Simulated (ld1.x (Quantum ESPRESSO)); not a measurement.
# P: generating and testing a PAW potential

Do these settings give a usable potential? It is generated, then checked for transferability, scattering, ghosts and hardness.

Program: ld1.x (Quantum ESPRESSO) 7.5. Reference atom: PBE, scalar-relativistic, spherical and spin-unpolarised. All values are calculated.

## Step 1: Settings

The settings as typed:

```
element                 : phosphorus (P, Z = 15)
type                    : PAW
frozen core             : [He]
valence charge          : 13
reference configuration : 2s2 2p6 3s2 3p3
partial waves           : 2s (bound): rcut 0.75, rcutus 0.85 bohr; 3s (bound): rcut 0.75, rcutus 0.85 bohr; 2p (bound): rcut 0.90, rcutus 0.95 bohr; 3p (bound): rcut 0.90, rcutus 0.95 bohr; 3d channel at 0.2 Ry: rcut 0.60, rcutus 0.80 bohr; 3d channel at 2.7 Ry: rcut 0.60, rcutus 0.80 bohr
local potential         : all-electron potential smoothed inside 0.80 bohr (lloc = -1)
core correction         : Bessel-smoothed model core inside 0.75 bohr
augmentation charge     : PSQ, inside the norm-conserving radii
```

The outer shells as boxes (Hund's rule for the drawing; the calculation is spin-unpolarised):

```
[He] core
2s [↑↓]
2p [↑↓][↑↓][↑↓]
3s [↑↓]
3p [↑ ][↑ ][↑ ]
```

An earlier all-electron run gives the scale for the radii.

All-electron outer shells of the reference configuration (PBE, scalar-relativistic, ld1.x):

```json
{"shell": "1s", "level (eV)": "-2084.17", "outermost node (bohr)": "–", "outermost maximum (bohr)": "0.07"}
{"shell": "2s", "level (eV)": "-173.99", "outermost node (bohr)": "0.14", "outermost maximum (bohr)": "0.42"}
{"shell": "2p", "level (eV)": "-124.49", "outermost node (bohr)": "–", "outermost maximum (bohr)": "0.36"}
{"shell": "3s", "level (eV)": "-13.97", "outermost node (bohr)": "0.65", "outermost maximum (bohr)": "1.58"}
{"shell": "3p", "level (eV)": "-5.51", "outermost node (bohr)": "0.64", "outermost maximum (bohr)": "1.83"}
```

## Step 2: Generating the potential

The input, P.in:

```
 &input
   title='P', zed=15., rel=1, dft='PBE', iswitch=3,
   config='[Ne] 3s2 3p3 3d-2',
   nld=3, rlderiv=1.05, eminld=-15.0, emaxld=5.0, deld=0.04
 /
 &inputp
   pseudotype=3, lpaw=.true., tm=.true., lloc=-1, rcloc=0.80,
   nlcc=.true., new_core_ps=.true., rcore=0.75,
   which_augfun='PSQ', rmatch_augfun_nc=.true.,
   file_pseudopw='P.UPF', file_wfcaegen='ae.wfc', file_wfcncgen='nc.wfc', file_beta='beta', file_chi='chi', file_wfcusgen='us.wfc'
 /
6
2S  1  0   2.00   0.00  0.75  0.85  0.0
3S  2  0   2.00   0.00  0.75  0.85  0.0
2P  2  1   6.00   0.00  0.90  0.95  0.0
3P  3  1   3.00   0.00  0.90  0.95  0.0
3D  3  2  -2.00   0.20  0.60  0.80  0.0
3D  3  2  -2.00   2.70  0.60  0.80  0.0
 &test
   configts(1)='2s2 2p6 3s2 3p3'
 /
```

Launch:

```bash
$ ld1.x < P.in > P.out
```

The output, P.out (without the banner and most projector matrices):

```text
     Program LD1 v.7.5
     --------------------------- All-electron run ----------------------------

     P
     scalar relativistic calculation

     atomic number is 15.00
     dft =PBE   lsd =0 sic =0 latt =0  beta=0.20 tr2=1.0E-14
     Exchange-correlation= PBE
                           (   1   4   3   4   0   0   0)
     mesh =1147 r(mesh) = 101.18493 a.u. xmin = -7.00 dx = 0.01250
     1 Ry =  13.60569312 eV, c = 137.03599908

     n l     nl                  e(Ry)          e(Ha)          e(eV)
     1 0     1S 1( 2.00)      -153.1838       -76.5919     -2084.1715
     2 0     2S 1( 2.00)       -12.7881        -6.3941      -173.9915
     2 1     2P 1( 6.00)        -9.1501        -4.5751      -124.4937
     3 0     3S 1( 2.00)        -1.0267        -0.5134       -13.9693
     3 1     3P 1( 3.00)        -0.4047        -0.2024        -5.5068

     final scf error:  5.1E-15 reached in  24 iterations

     Etot =    -683.805637 Ry,    -341.902819 Ha,   -9303.649656 eV

     Ekin =     685.944791 Ry,     342.972395 Ha,    9332.754320 eV
     Encl =   -1630.856241 Ry,    -815.428120 Ha,  -22188.929539 eV
     Eh   =     307.091979 Ry,     153.545990 Ha,    4178.199232 eV
     Exc  =     -45.986166 Ry,     -22.993083 Ha,    -625.673668 eV

     normalization and overlap integrals

     s(1S/1S) =  1.000000  <r> =   0.1036  <r2> =    0.0144  r(max) =   0.0675
     s(2S/2S) =  1.000000  <r> =   0.5197  <r2> =    0.3221  r(max) =   0.4187
     s(2P/2P) =  1.000000  <r> =   0.4853  <r2> =    0.2957  r(max) =   0.3559
     s(3S/3S) =  1.000000  <r> =   1.8959  <r2> =    4.1855  r(max) =   1.5753
     s(3P/3P) =  1.000000  <r> =   2.3728  <r2> =    6.7870  r(max) =   1.8302

     ------------------------ End of All-electron run ------------------------

     --------------------- Generating PAW atomic setup --------------------

      Generating local potential from pseudized AE potential:
      Matching radius rcloc =   0.8000

      Local pseudo, rcloc= 0.792 Estimated cut-off energy=    38.07 Ry

      Computing core charge for nlcc:

       r > 0.75 : true rho core
      Core charge pseudized with two Bessel functions
      Integrated core pseudo-charge :   0.00
      Wfc-us  2S rcutus= 0.854  Estimated cut-off energy=    72.03 Ry
      Wfc-us  3S rcutus= 0.854  Estimated cut-off energy=   149.32 Ry
      Wfc-us  2P rcutus= 0.944  Estimated cut-off energy=    94.17 Ry
      Wfc-us  3P rcutus= 0.944  Estimated cut-off energy=   182.99 Ry
      Wfc-us  3D rcutus= 0.792  Estimated cut-off energy=   166.21 Ry
      Wfc-us  3D rcutus= 0.792  Estimated cut-off energy=   169.07 Ry

     Required augmentation: PSQ   radius:    0.950000

     Q pseudized with Bessel functions
     Expected ecutrho=    1029.3515 due to l1=  2   l2=  2

     Estimated PAW energy = -269.295302 Ryd

     The PAW screened D coefficients
     1.25034     2.08345     0.00000     0.00000     0.00000     0.00000
     2.08345     0.57319     0.00000     0.00000     0.00000     0.00000
     0.00000     0.00000    -8.31276    -1.19264     0.00000     0.00000
     0.00000     0.00000    -1.19264    -2.50028     0.00000     0.00000
     0.00000     0.00000     0.00000     0.00000    -0.26704    -0.28590
     0.00000     0.00000     0.00000     0.00000    -0.28590    -0.30351

     The PAW descreened D coefficients (US)
    -0.07700    -1.05070     0.00000     0.00000     0.00000     0.00000
    -1.05070    -1.77688     0.00000     0.00000     0.00000     0.00000
     0.00000     0.00000     5.00750    -1.24514     0.00000     0.00000
     0.00000     0.00000    -1.24514    -5.64522     0.00000     0.00000
     0.00000     0.00000     0.00000     0.00000    -0.26389    -0.26813
     0.00000     0.00000     0.00000     0.00000    -0.26813    -0.26927

     ------------------- End of pseudopotential generation -------------------

     [... the all-electron block is printed once more ...]


     Computing logarithmic derivative in   1.04940
     Computing logarithmic derivative in   1.04940
     Computing the partial wave expansion
     R is outside the sphere for l=    0 j= 0.00
     R is outside the sphere for l=    0 j= 0.00
     R is outside the sphere for l=    1 j= 0.00
     R is outside the sphere for l=    1 j= 0.00
     R is outside the sphere for l=    2 j= 0.00
     R is outside the sphere for l=    2 j= 0.00

     ---------------------- Testing the pseudopotential ----------------------

     P
     scalar relativistic calculation

     atomic number is 15.00   valence charge is 13.00
     dft = SLA  PW   PBX  PBC   lsd =0 sic =0 latt =0  beta=0.20 tr2=1.0E-14
     mesh =1147 r(mesh) = 101.18493 xmin = -7.00 dx = 0.01250

     n l     nl             e AE (Ry)        e PS (Ry)    De AE-PS (Ry)
     1 0     2S   1( 2.00)      -12.78814      -12.78778       -0.00036
     2 1     2P   1( 6.00)       -9.15012       -9.14974       -0.00038
     2 0     3S   1( 2.00)       -1.02672       -1.02669       -0.00003
     3 1     3P   1( 3.00)       -0.40475       -0.40472       -0.00002

     eps = 6.7E-15  iter =  6

     Etot =    -683.805637 Ry,    -341.902819 Ha,   -9303.649656 eV
     Etotps =  -269.295131 Ry,    -134.647566 Ha,   -3663.946917 eV

     Ekin =     257.909643 Ry,     128.954821 Ha,    3509.039451 eV
     Encl =    -655.980904 Ry,    -327.990452 Ha,   -8925.074874 eV
     Ehrt =     174.762927 Ry,      87.381463 Ha,    2377.770754 eV
     Ecxc =     -45.986797 Ry,     -22.993398 Ha,    -625.682248 eV
     (Ecc =      -0.000050 Ry,      -0.000025 Ha,      -0.000679 eV)

     ---------------------- End of pseudopotential test ----------------------
```

Wall time 1.2 s (1 thread of Neoverse-V2, shared host). (Generation and the later configuration tests together.)

Partial waves on a coarse radial grid (AE all-electron, PS pseudo):

| r (bohr) | 3p AE | 3p PS |
| --- | --- | --- |
| 0.047 | 0.0423 | 0.0263 |
| 0.095 | 0.1222 | 0.1032 |
| 0.142 | 0.1966 | 0.2152 |
| 0.190 | 0.2532 | 0.3486 |
| 0.237 | 0.2858 | 0.4771 |
| 0.285 | 0.2968 | 0.5858 |
| 0.332 | 0.2887 | 0.6541 |
| 0.380 | 0.2649 | 0.6754 |
| 0.427 | 0.2300 | 0.6467 |
| 0.475 | 0.1857 | 0.5723 |
| 0.522 | 0.1365 | 0.4660 |
| 0.570 | 0.0825 | 0.3381 |
| 0.617 | 0.0277 | 0.2082 |
| 0.665 | -0.0289 | 0.0835 |
| 0.712 | -0.0839 | -0.0228 |
| 0.760 | -0.1386 | -0.1121 |
| 0.807 | -0.1904 | -0.1818 |
| 0.855 | -0.2408 | -0.2394 |
| 0.902 | -0.2876 | -0.2875 |
| 0.950 | -0.3325 | -0.3325 |
| 0.997 | -0.3735 | -0.3735 |
| 1.045 | -0.4125 | -0.4125 |
| 1.092 | -0.4477 | -0.4477 |
| 1.140 | -0.4809 | -0.4809 |
| 1.187 | -0.5105 | -0.5105 |
| 1.235 | -0.5379 | -0.5379 |

(Continued in part 2 of 2.)
